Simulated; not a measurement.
# CaGe2Pd2: one candidate structure, part 4 of 4

Aim: relax CaGe2Pd2 from this start, Y2AlSi2 type (Immm, No. 71), and see where it ends.

DFT PBE, scalar-relativistic, plane waves, PAW. Earlier steps stand in the parts before.

**5. Variant: dr2_threshold 1.0e-06, mixing.algorithm broyden, mixing.beta 0.1**

input.yaml reads:

```yaml
crystal:
  lattice:
    - [-2.4666664876, 2.9614437232, 3.2105535708]
    - [2.4666664876, -2.9614437232, 3.2105535708]
    - [2.4666664876, 2.9614437232, -3.2105535708]
  atoms:
    - { symbol: Ca, position: [0.0, 0.0, 0.0] }
    - { symbol: Ge, position: [0.3107471408, 0.8107471408, 0.5] }
    - { symbol: Ge, position: [0.6892528592, 0.1892528592, 0.5] }
    - { symbol: Pd, position: [0.7300053894, 0.5, 0.2300053894] }
    - { symbol: Pd, position: [0.2699946106, 0.5, 0.7699946106] }
basis:
  ecutwfc: 420
kpoints:
  mp_grid: { grid: [10, 10, 10] }
hamiltonian:
  xc: pbe
scf:
  occupations: { method: gaussian, width: 0.1 }
  convergence: { dr2_threshold: 1.0e-06 }
  mixing: { algorithm: broyden, beta: 0.1 }
output:
  forces: true
  eigenvalues: true
  stress: true
```

The run is started by

```sh
$ dft run input.yaml --threads 1 --pin off --max-ram 2560MiB --backend cpu --events-out ev --progress --plain --runs-dir out
```

Standard output (excerpt; [...] marks lines left out):

```text
Warning: scf.convergence.dr2_threshold = 1e-6 eV is looser than this run's default, which is 1e-7 eV or tighter. The error in the forces grows as the threshold's square root, so leave the key out unless less accurate forces are enough
Warning: output.stress: scf.convergence.dr2_threshold = 1e-6 eV is looser than the 5e-10 eV advised for a printed stress (1e-10 eV for each atom of the cell: 5). What an SCF threshold leaves in a stress goes as its square root, and in the free energy as the threshold itself, and one [...]
Warning: RAYON_NUM_THREADS=1 ignored (pool sized by the plan → 1); use --threads N
[...]
Pseudopotentials: kind: paw
[...]
Free energy (F): -24354.998393 eV
[...]
E sigma→0 (E₀):  -24354.994672 eV
Entropy (-TS):   -0.007442 eV (-1.488 meV/atom)
Fermi energy:    13.194338 eV
[...]
--- Forces (eV/Å), atoms counted from 1 ---
  atom   1  Ca    -0.00000000    -0.00000000     0.00000000
  atom   2  Ge     0.00000000    -0.00000000    -0.00123914
  atom   3  Ge    -0.00000000     0.00000000     0.00123914
  atom   4  Pd    -0.00000000    -0.00022477     0.00000000
  atom   5  Pd     0.00000000     0.00022477     0.00000000
[...]
--- Stress (GPa, compression-positive) ---
        0.008008       0.000000       0.000000
        0.000000       0.000445      -0.000000
        0.000000      -0.000000       0.003973
  P = ⅓ Tr σ = 0.0041 GPa (0.041 kbar)
--- Band table (eV; the first three rows and the last of 171) ---
[...]
```

Wall time 54 s (1 thread of Arm Neoverse V1, shared host); peak memory 0.72 GiB.

| run | ending | energy change | pressure (GPa) | gap (eV) | force (eV/Å) | cycles | time |
| --- | --- | --- | --- | --- | --- | --- | --- |
| step 4 | converged | 0 | 0.0 | 0.00 | 0.00 | - | 4.4 min |
| variant | converged | 0.0 meV/atom | 0.0 | 0.00 | 0.00 | 10 | 54 s |

With the changed convergence setting and mixing the energy agrees within 0.5 meV/atom.

**6. Results**

The summary covers parts 1 to 4. Changes of volume or cell count from the first structure of part 1.

Formation energies count from the elements, computed with the same settings in runs not shown here.

```
                          quantity                                                                      value
               cell (conventional)  a = 4.933 Å, b = 5.923 Å, c = 6.421 Å, α = 90.00°, β = 90.00°, γ = 90.00°
                       space group                                                              Immm (No. 71)
                            volume                                                              18.76 Å³/atom
                   gap on the mesh                                                               none (metal)
formation energy from the elements                                                             -0.494 eV/atom
```

The space group stayed Immm, and from the first guess the volume went from 19.08 to 18.76 Å³/atom. With -0.49 eV/atom it lies under the elements, which doesn't yet make it stable against other compounds of them.
